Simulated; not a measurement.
# GaW: one candidate of a structure search, part 2 of 2

Aim: relax a trial structure of GaW and see where it ends.

DFT PBE, scalar-relativistic, plane waves, PAW.

## 4. Full relaxation

The end of the coarse run is made exact in the group found at a tolerance of 0.06 Å and reduced to its primitive cell.

Contents of input.yaml:

```yaml
crystal:
  lattice:
    - [0.0, 2.5661142764, 2.5661142764]
    - [2.5661142764, 0.0, 2.5661142764]
    - [2.5661142764, 2.5661142764, 0.0]
  atoms:
    - { symbol: Ga, position: [0.0, 0.0, 0.0] }
    - { symbol: W, position: [0.5, 0.5, 0.5] }
basis:
  ecutwfc: 420
kpoints:
  mp_grid: { grid: [18, 18, 18] }
hamiltonian:
  xc: pbe
scf:
  occupations: { method: gaussian, width: 0.1 }
output:
  forces: true
  stress: true
  eigenvalues: true
  write_density: true
  write_potential: true
  elf: true
  volumetric_format: npy
relax:
  adjacent_minimum: "off"
  f_tol: 0.01
  max_steps: 80
  cell: { stress_tol: 0.05 }
```

Started as:

```bash
dft run input.yaml --threads 1 --pin off --max-ram 2560MiB --backend cpu --events-out ev --progress --plain --runs-dir out
```

Standard output (excerpt; [...] marks lines left out):

```text
Warning: RAYON_NUM_THREADS=1 ignored (pool sized by the plan → 1); use --threads N
[...]
Pseudopotentials: kind: paw
Pseudopotential: Ga, paw, valence charge 13, recommended cutoff 420 eV (normal), Ga.paw
Pseudopotential: W, paw, valence charge 14, recommended cutoff 420 eV (normal), W.paw
Functional definition: PBE
[...]
Crystal: 2 atoms, lattice volume = 33.795 Å³
Basis set: ecut = 420 eV, 645 PW (Γ), exchange–correlation on 50×50×50 points (8 copies of the dense FFT grid, shifted against one another)
Bands: 18, of which v1, the nominal top of the filled ones, is band 14 counted from 1 (13 counted from 0)
Symmetry: 48 space group operations
Space group: Fm-3m (ITA 225), of the structure as read, at distance tolerance 3.2e-5 Å
k-points: 195 of 5832
[...]
SCF iter   1: F=—  HF=-14165.999958 eV  |F-HF|=—  |Δ(HF+E_count)|=         —  Δρ=3.82e-3  dr2=6.78e-3  ethr=1.77e-3  ⟨swp⟩=5.3  Hψ=17961  notcnv=0
[...]
  atom   1  Ga    -0.00000000    -0.00000000    -0.00000000
  atom   2  W      0.00000000     0.00000000     0.00000000
[...]
--- Stress (GPa, compression-positive) ---
       -0.043662       0.000000       0.000000
       -0.000000      -0.043662      -0.000000
        0.000000       0.000000      -0.043662
  P = ⅓ Tr σ = -0.0437 GPa (-0.437 kbar)
--- Band table (eV; the first three rows and the last of 195) ---
  k-point 0: bands = ["-58.3417", "-22.5602", "-22.5602", "-22.5602", "1.2425", "1.2425", "1.3672", "1.3672", "1.3672", "5.2349", "14.7857", "14.7857", "14.7857", "15.7332", "15.7332", "20.8225", "20.8225", "20.8225"]
[...]
--- Relaxed structure (1 steps of the walk, 1 accepted, 1 SCFs on fresh bases) ---
  F+E_penalty+E_count = -14165.99885465 eV   max|allowed force component| = 3.869e-29 eV/Å   (the final SCF, on the basis selected at the relaxed cell)
  cell:  # Å, volume = 33.7954 Å³
    - [0.0, 2.5661142764, 2.5661142764]
    - [2.5661142764, 0.0, 2.5661142764]
    - [2.5661142764, 2.5661142764, 0.0]
  atoms:
    - { symbol: Ga, position: [0.0, 0.0, 0.0] }
    - { symbol: W, position: [0.5, 0.5, 0.5] }
```

Run time: 7 s. Hardware: 1 thread of AMD EPYC 9R45 (Zen 5), shared host; peak memory 0.45 GiB.

The steps of the relaxation:

```csv
step,E - E(step 1) (eV/cell),largest force component (eV/Å),pressure (GPa),volume (Å³)
1,0.0000,0.0000,-0.04,33.80
2,0.0000,0.0000,-0.04,33.80
```

Step 1 is the start. Step 2 repeats the geometry before it on a plane-wave basis chosen anew for that cell, so its energy need not be comparable with the rows above.

Lengths and angles in the start's conventional setting:

|  | before | after | change |
| --- | --- | --- | --- |
| a (Å) | 5.132 | 5.132 | 0.0 % |
| b (Å) | 5.132 | 5.132 | 0.0 % |
| c (Å) | 5.132 | 5.132 | 0.0 % |
| volume (Å³/atom) | 16.90 | 16.90 | 0.0 % |
| shortest distance (Å) | 2.566 | 2.566 | 0.0 % |
| space group (0.01 Å) | Fm-3m | Fm-3m | same |

The run keeps the 48 symmetry operations of the start, so it could not have lowered the symmetry.

The maps below are laid out on this run's own conventional cell (a, b, c = 5.132, 5.132, 5.132 Å).

Density in a lattice plane of the grid's cell (edges 5.13 and 5.13 Å, at 0.000 of the third edge), which holds Ga and W.

Ten even steps from ' ' (0.19 e/Å³) to '@' (52.16 e/Å³):
```
++--                                          --
                                                
                                                
                                                
                                                
                                                
                                                
                                                
                      --++--                    
                    ..++@@++..                  
                      --++--                    
                                                
                                                
                                                
                                                
                                                
                                                
                                                
++--                                          --
@@++..                                      ..++
```
Columns run along the first of these edges and rows up along the second, over one cell in 24 and 20 even steps from the bottom left corner. Atoms in the plane (fractional): Ga at (0.00, 0.00), Ga at (0.50, 0.50), W at (0.00, 0.50), W at (0.50, 0.00).

ELF in the same plane.

Values, 12 rows by 12 columns:
```
0.06 0.16 0.33 0.36 0.36 0.69 0.60 0.69 0.36 0.36 0.33 0.16
0.32 0.33 0.42 0.38 0.21 0.36 0.53 0.36 0.21 0.39 0.42 0.33
0.37 0.36 0.38 0.43 0.38 0.36 0.37 0.36 0.39 0.43 0.39 0.36
0.53 0.36 0.21 0.38 0.42 0.33 0.32 0.33 0.42 0.39 0.21 0.36
0.60 0.69 0.36 0.36 0.33 0.16 0.06 0.16 0.33 0.36 0.36 0.69
0.03 0.60 0.53 0.37 0.32 0.06 0.55 0.06 0.32 0.37 0.53 0.60
0.60 0.69 0.36 0.36 0.33 0.16 0.06 0.16 0.33 0.36 0.36 0.69
0.53 0.36 0.21 0.39 0.42 0.33 0.32 0.33 0.42 0.38 0.21 0.36
0.37 0.36 0.39 0.43 0.39 0.36 0.37 0.36 0.38 0.43 0.38 0.36
0.32 0.33 0.42 0.39 0.21 0.36 0.53 0.36 0.21 0.38 0.42 0.33
0.06 0.16 0.33 0.36 0.36 0.69 0.60 0.69 0.36 0.36 0.33 0.16
0.55 0.06 0.32 0.37 0.53 0.60 0.03 0.60 0.53 0.37 0.32 0.06
```
Columns run along the first of these edges and rows up along the second, over one cell in 12 and 12 even steps from the bottom left corner. Atoms in the plane (fractional): Ga at (0.00, 0.00), Ga at (0.50, 0.50), W at (0.00, 0.50), W at (0.50, 0.00).

Both are smooth fields of the valence electrons: close to the nuclei they are not physical.

The highest ELF values outside the cores: 0.47 beside Ga, off the lines to its neighbours, 1.4 Å from Ga.

## 5. Changing settings: xc r2scan, dr2_threshold 1.0e-09

Contents of input.yaml:

```yaml
crystal:
  lattice:
    - [0.0, 2.5661142764, 2.5661142764]
    - [2.5661142764, 0.0, 2.5661142764]
    - [2.5661142764, 2.5661142764, 0.0]
  atoms:
    - { symbol: Ga, position: [0.0, 0.0, 0.0] }
    - { symbol: W, position: [0.5, 0.5, 0.5] }
basis:
  ecutwfc: 420
kpoints:
  mp_grid: { grid: [18, 18, 18] }
hamiltonian:
  xc: r2scan
scf:
  occupations: { method: gaussian, width: 0.1 }
  convergence: { dr2_threshold: 1.0e-09 }
output:
  forces: true
  eigenvalues: true
  stress: true
```

Started as:

```bash
dft run input.yaml --threads 1 --pin off --max-ram 2560MiB --backend cpu --events-out ev --progress --plain --runs-dir out
```

Standard output (excerpt; [...] marks lines left out):

```text
Warning: basis.ecutwfc = 420 eV is below the records' recommended 500 eV, and the density's cutoff is lower with it unless basis.ecutrho_ratio is high enough to keep the records' density cutoff: compare with a run at a higher cutoff
Warning: output.stress: scf.convergence.dr2_threshold = 1e-9 eV is looser than the 2e-10 eV advised for a printed stress (1e-10 eV for each atom of the cell: 2). What an SCF threshold leaves in a stress goes as its square root, and in the free energy as the threshold itself, and one [...]
Warning: RAYON_NUM_THREADS=1 ignored (pool sized by the plan → 1); use --threads N
[...]
[... 1 set-up line as earlier in the session ...]
Pseudopotential: Ga, paw, valence charge 13, recommended cutoff 500 eV (meta_gga), Ga.paw
Pseudopotential: W, paw, valence charge 14, recommended cutoff 500 eV (meta_gga), W.paw
Functional definition: r2SCAN
[...]
Crystal: 2 atoms, lattice volume = 33.795 Å³
Basis set: ecut = 420 eV, 645 PW (Γ), exchange–correlation on 100×100×100 points (64 copies of the dense FFT grid, shifted against one another)
Bands: 18, of which v1, the nominal top of the filled ones, is band 14 counted from 1 (13 counted from 0)
[... 2 set-up lines as earlier in the session ...]
k-points: 195 of 5832
[...]
SCF iter   1: F=—  HF=-14185.625296 eV  |F-HF|=—  |Δ(HF+E_count)|=         —  Δρ=9.58e-3  dr2=2.28e-2  dr2_τ=3.00e-2  ethr=1.77e-3  ⟨swp⟩=5.2  Hψ=17604  notcnv=0
[...]
SCF iter   9: F=-14185.655751 eV  HF=-14185.655751 eV  |F-HF|=2.12e-9  |Δ(HF+E_count)|=   4.52e-8  Δρ=1.64e-6  dr2=5.00e-10  dr2_τ=1.28e-11  ethr=3.70e-12  ⟨swp⟩=6.3  Hψ=14100  notcnv=0
[...]
SCF converged after 9 iterations
Free energy (F): -14185.655751 eV
[...]
E sigma→0 (E₀):  -14185.651791 eV
Entropy (-TS):   -0.007920 eV (-3.960 meV/atom)
Fermi energy:    16.031053 eV
[...]
--- Forces (eV/Å), atoms counted from 1 ---
  atom   1  Ga    -0.00000000    -0.00000000    -0.00000000
  atom   2  W      0.00000000     0.00000000    -0.00000000
[...]
--- Stress (GPa, compression-positive) ---
       -3.852209       0.000000      -0.000000
        0.000000      -3.852209       0.000000
        0.000000      -0.000000      -3.852209
  P = ⅓ Tr σ = -3.8522 GPa (-38.522 kbar)
--- Band table (eV; the first three rows and the last of 195) ---
  k-point 0: bands = ["-60.3809", "-23.9645", "-23.9645", "-23.9645", "0.6507", "0.6507", "0.7707", "0.7707", "0.7707", "4.6014", "14.7056", "14.7056", "14.7056", "15.5061", "15.5061", "20.9059", "20.9059", "20.9059"]
[...]
```

Wall time 5.3 s (1 thread of AMD EPYC 9R45 (Zen 5), shared host); peak memory 0.49 GiB.

| run | ending | energy change | pressure (GPa) | gap (eV) | force (eV/Å) | cycles | time |
| --- | --- | --- | --- | --- | --- | --- | --- |
| step 4 | converged | - | 0.0 | 0.00 | 0.00 | - | 7 s |
| variant | converged | not comparable | -3.9 | 0.00 | 0.00 | 9 | 5.3 s |

Total energies don't compare across a change of functional; the pressure goes from 0.0 to -3.9 GPa. The cutoff is under what these potentials recommend, as the log warns, so basis error is mixed in.

## 6. Outcome

What follows sums up all 2 parts. Changes of volume or cell count from the first structure of part 1.

| quantity | value |
| --- | --- |
| symmetry at the end (tolerance 0.05 Å) | space group Fm-3m (No. 225) |
| conventional cell | a = 5.132 Å, b = 5.132 Å, c = 5.132 Å, α = 90.00°, β = 90.00°, γ = 90.00° |
| volume | 16.90 Å³/atom |
| energy over the elements | +0.93 eV/atom |
| gap on the mesh | none (metal) |

**Reading.** The space group Fm-3m (No. 225) is kept, and the volume per atom shrinks by 2.7 % from the first guess. The formation energy is positive, so the separate elements lie lower. No finished test with a distortion of lower symmetry is shown, so the end may be a saddle point. The runs treat W without spin-orbit coupling.
